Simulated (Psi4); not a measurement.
**singlet BH2O2S+ at 3 levels**

Aim: a comparison of 3 runs (B3LYP/6-31G*, HSE06/def2-SVPD, TPSSh/def2-SVPD) of singlet BH2O2S+. 

The calculation is run with Psi4 1.11.

## (1) The system as given

The species is BH2O2S+ (6 atoms), typed as a singlet with charge +1. As SMILES of the parent species, `OB(O)[S]`. The coordinates come from a PBE0-D4/def2-TZVP relaxation. That shape belongs to the parent species and isn't relaxed for this state.

Bond lengths: O1–B2 1.365 Å, B2–O3 1.355 Å, B2–S4 1.820 Å, O1–H5 0.959 Å, O3–H6 0.962 Å. Angles: O1–B2–O3 119.9°, O1–B2–S4 121.8°, O3–B2–S4 118.3°, B2–O1–H5 115.3°, B2–O3–H6 112.1°.

## (2) A single-point energy at B3LYP/6-31G(d) (spherical functions) (run 1)

Contents of bh2o2s.py:

```python
import psi4

psi4.set_memory(1600000000)
psi4.set_num_threads(1)
psi4.set_output_file('output.dat', False)

molecule = psi4.geometry("""
1 1
O      0.31520632     1.98099990    -0.72111949
B     -0.24906590    -0.44276283    -0.04006219
O      1.14347328    -1.62251885     1.75631146
S     -2.84838419    -2.17299607    -1.48343501
H     -0.74927641     2.69437151    -2.00235380
H      2.46798232    -0.55822510     2.40335369
units au
symmetry c1
""")

options = {'basis': '6-31G*', 'reference': 'rks', 'puream': True, 'e_convergence': 1e-09, 'd_convergence': 1e-08, 'scf_type': 'pk', 'dft_radial_points': 99, 'dft_spherical_points': 590}
psi4.set_options(options)

energy_value = psi4.energy('b3lyp')
print(f'total energy {energy_value:.8f} hartree = {energy_value * 27.211386:.5f} eV')
```

On the command line:

```sh
$ python bh2o2s.py
```

output.dat:

```text
Psi4 1.11 release

   => Loading Basis Set <=

    Name: 6-31G*
    Role: ORBITAL
    Keyword: BASIS

         ---------------------------------------------------------
                                   SCF
                              RKS Reference
                        1 Threads,   1525 MiB Core
         ---------------------------------------------------------

  ==> Geometry <==

    Molecular point group: c1
    Full point group: C1

    Geometry (in Bohr), charge = 1, multiplicity = 1:

[... 144 lines left out ...]
   @RKS iter   2:  -572.03146645730999    2.05475e+00   3.09631e-02 ADIIS/DIIS
[... 4 lines left out ...]
   @RKS iter   7:  -574.35264232068721   -8.13304e-05   6.86788e-05 DIIS
[... 4 lines left out ...]
   @RKS iter  12:  -574.35265517059077   -2.65845e-09   1.78030e-07 DIIS
[... 4 lines left out ...]
   @RKS iter  17:  -574.35265516090385   -7.61702e-12   6.77753e-09 DIIS
[... 39 lines left out ...]
    One-Electron Energy =               -1055.0448159962284080
[... 4 lines left out ...]
    Total Energy =                       -574.3526551609038506
[... 1 line left out ...]
Computation Completed

Properties will be evaluated at   0.000000,   0.000000,   0.000000 [a0]

Properties computed using the SCF density matrix

 Multipole Moments:

 ------------------------------------------------------------------------------------
     Multipole            Electronic (a.u.)      Nuclear  (a.u.)        Total (a.u.)
 ------------------------------------------------------------------------------------

 L = 1.  Multiply by 2.5417464519 to convert [e a0] to [Debye]
 Dipole X            :         -1.9762919            1.3946084           -0.5816835
 Dipole Y            :         -1.3554318            1.6910489            0.3356170
 Dipole Z            :         -1.0782588            0.4044368           -0.6738220
 Magnitude           :                                                    0.9513309

 ------------------------------------------------------------------------------------

	total time  =          9 seconds =       0.15 minutes
```

The script printed:

```text
total energy -574.35265516 hartree = -15628.93180 eV
```

It took 11 s on 1 thread of INTEL XEON PLATINUM 8581C at 2.10GHz (Emerald Rapids), shared host; peak memory 0.79 GiB.

## (3) A single-point energy at HSE06/def2-SVPD (run 2)

Contents of job.py:

```python
import psi4

psi4.set_memory(1600000000)
psi4.set_num_threads(1)
psi4.core.set_output_file('output.dat', False)

molecule = psi4.geometry("""
1 1
O      0.166800     1.048300    -0.381600
B     -0.131800    -0.234300    -0.021200
O      0.605100    -0.858600     0.929400
S     -1.507300    -1.149900    -0.785000
H     -0.396500     1.425800    -1.059600
H      1.306000    -0.295400     1.271800
symmetry c1
no_reorient
no_com
""")

options = {'basis': 'def2-SVPD', 'puream': True, 'e_convergence': 1e-09, 'd_convergence': 1e-08, 'scf_type': 'pk', 'dft_radial_points': 99, 'dft_spherical_points': 590}
psi4.set_options(options)

result, w = psi4.energy('hse06', return_wfn=True)
print(f'total energy {result:.8f} hartree = {result * 27.211386:.5f} eV')
```

On the command line:

```sh
$ python job.py
```

output.dat:

```text
=> Loading Basis Set <=

    Name: DEF2-SVPD
    Role: ORBITAL
    Keyword: BASIS

         ---------------------------------------------------------
                                   SCF
                              RKS Reference
                        1 Threads,   1525 MiB Core
         ---------------------------------------------------------

  ==> Geometry <==

    Molecular point group: c1
    Full point group: C1

    Geometry (in Angstrom), charge = 1, multiplicity = 1:

[... 149 lines left out ...]
   @RKS iter   2:  -571.16848174053860    2.34142e+00   1.95933e-02 DIIS/ADIIS
[... 4 lines left out ...]
   @RKS iter   7:  -573.82771089175810   -3.52611e-05   2.60121e-05 DIIS
[... 4 lines left out ...]
   @RKS iter  12:  -573.82771613148986    6.94422e-09   7.06786e-08 DIIS
[... 4 lines left out ...]
   @RKS iter  17:  -573.82771613920909   -1.15847e-10   8.75777e-09 DIIS
[... 39 lines left out ...]
    One-Electron Energy =               -1054.3940359358698515
[... 4 lines left out ...]
    Total Energy =                       -573.8277161392090875
[... 1 line left out ...]
Computation Completed

Properties will be evaluated at   0.000000,   0.000000,   0.000000 [a0]

Properties computed using the SCF density matrix

 Multipole Moments:

 ------------------------------------------------------------------------------------
     Multipole            Electronic (a.u.)      Nuclear  (a.u.)        Total (a.u.)
 ------------------------------------------------------------------------------------

 L = 1.  Multiply by 2.5417464519 to convert [e a0] to [Debye]
 Dipole X            :         31.8592266          -33.4313339           -1.5721072
 Dipole Y            :         31.3389615          -31.9777565           -0.6387950
 Dipole Z            :         14.1457297          -15.2527354           -1.1070057
 Magnitude           :                                                    2.0260903

 ------------------------------------------------------------------------------------

	total time  =         40 seconds =       0.67 minutes
```

Standard output:

```text
total energy -573.82771614 hartree = -15614.64748 eV
```

Wall time 42 s (1 thread of INTEL XEON PLATINUM 8581C at 2.10GHz (Emerald Rapids), shared host); peak memory 0.69 GiB.

## (4) Energy and gradient at TPSSh/def2-SVPD (run 3)

Contents of bh2o2s.xyz:

```xyz
6
BH2O2S
O      0.166800     1.048300    -0.381600
B     -0.131800    -0.234300    -0.021200
O      0.605100    -0.858600     0.929400
S     -1.507300    -1.149900    -0.785000
H     -0.396500     1.425800    -1.059600
H      1.306000    -0.295400     1.271800
```

Contents of bh2o2s_ase.py:

```python
import numpy as np
from ase.calculators.psi4 import Psi4
from ase.io import read

a = read('bh2o2s.xyz')
calc = Psi4(atoms=a, method='tpssh', basis='def2-SVPD', memory='1600MB', num_threads=1, charge=1, multiplicity=1, label='bh2o2s')
calc.psi4.set_options({'puream': True, 'e_convergence': 1e-09, 'd_convergence': 1e-08, 'scf_type': 'pk', 'dft_radial_points': 99, 'dft_spherical_points': 590})
a.calc = calc

forces = a.get_forces()
print(f'energy: {a.get_potential_energy():.6f} eV')
print('forces / eV A^-1')
print(np.round(forces, 5))
```

On the command line:

```sh
$ python bh2o2s_ase.py
```

bh2o2s.dat:

```text
gradient() will perform analytic gradient computation.

   => Loading Basis Set <=

    Name: DEF2-SVPD
    Role: ORBITAL
    Keyword: BASIS

         ---------------------------------------------------------
                                   SCF
                              RKS Reference
                        1 Threads,   1525 MiB Core
         ---------------------------------------------------------

  ==> Geometry <==

    Molecular point group: c1
    Full point group: C1

    Geometry (in Angstrom), charge = 1, multiplicity = 1:

[... 140 lines left out ...]
   @RKS iter SAD:  -574.05169804784214   -5.74052e+02   0.00000e+00
[... 5 lines left out ...]
   @RKS iter   6:  -574.13480163830241   -9.06384e-03   1.09751e-03 ADIIS/DIIS
[... 5 lines left out ...]
   @RKS iter  12:  -574.14465050748606    6.91457e-08   2.60373e-06 DIIS
[... 5 lines left out ...]
  Energy and wave function converged.
[... 40 lines left out ...]
    DFT Exchange-Correlation Energy =     -42.7772431492445691
[... 19 lines left out ...]
 Dipole Z            :         -1.0400371            0.4044368           -0.6356002
[... 86 lines left out ...]
    Blocking Scheme        =         OCTREE
    BS radius alpha        =              1
    Pruning alpha          =              1
    Radial Points          =             99
    Spherical Points       =            590
    Total Points           =         337006
    Total Blocks           =           2483
    Max Points             =            256
    Max Functions          =            107
    Weights Tolerance      =       1.00E-15

  -Total Gradient:
     Atom            X                  Y                   Z
    ------   -----------------  -----------------  -----------------
       1        0.020887251128     0.024267747647     0.006577781703
       2       -0.042801676188    -0.001896753643    -0.036696106149
       3        0.028417978382     0.000671562755     0.024638622431
       4        0.004799000634     0.002114002224     0.003196838796
       5        0.001560162537    -0.023129987319     0.012594167282
       6       -0.012868421058    -0.002028766015    -0.010315295069

	total time  =          7 seconds =       0.12 minutes
```

On the terminal:

```text
energy: -15623.271711 eV
forces / eV A^-1
[[-1.07407 -1.2479  -0.33824]
 [ 2.20095  0.09753  1.88699]
 [-1.46131 -0.03453 -1.26697]
 [-0.24677 -0.10871 -0.16439]
 [-0.08023  1.18939 -0.64762]
 [ 0.66172  0.10432  0.53043]]
```

Wall time 59 s (1 thread of INTEL XEON PLATINUM 8581C at 2.10GHz (Emerald Rapids), shared host); peak memory 0.58 GiB.

## (5) All runs side by side

```
run                               level      task  energy (Eh)  HOMO energy (eV)  LUMO energy (eV)  HOMO–LUMO gap (eV)  wall time
  1  B3LYP/6-31G* (spherical functions)    energy  -574.352655            -14.93            -14.08                0.85       11 s
  2                     HSE06/def2-SVPD    energy  -573.827716            -15.08            -14.44                0.64       42 s
  3                     TPSSh/def2-SVPD  gradient  -574.144650            -14.63            -14.45                0.18       59 s
```

## (6) What came out

| quantity | value |
| --- | --- |
| run 3: total energy | -574.14465 Eh |
| run 3: HOMO energy | -14.63 eV |
| run 3: LUMO energy | -14.45 eV |
| run 3: HOMO–LUMO gap | 0.18 eV |
| run 3: largest force on an atom | 2.901 eV/Å |

**Reading.** The HOMO–LUMO gap runs from 0.18 eV (TPSSh/def2-SVPD) to 0.85 eV (B3LYP/6-31G*). Basis or surroundings differ between these two runs. Totals of different functionals can't be ranked against each other. All runs together took 1.9 min, the longest 59 s.
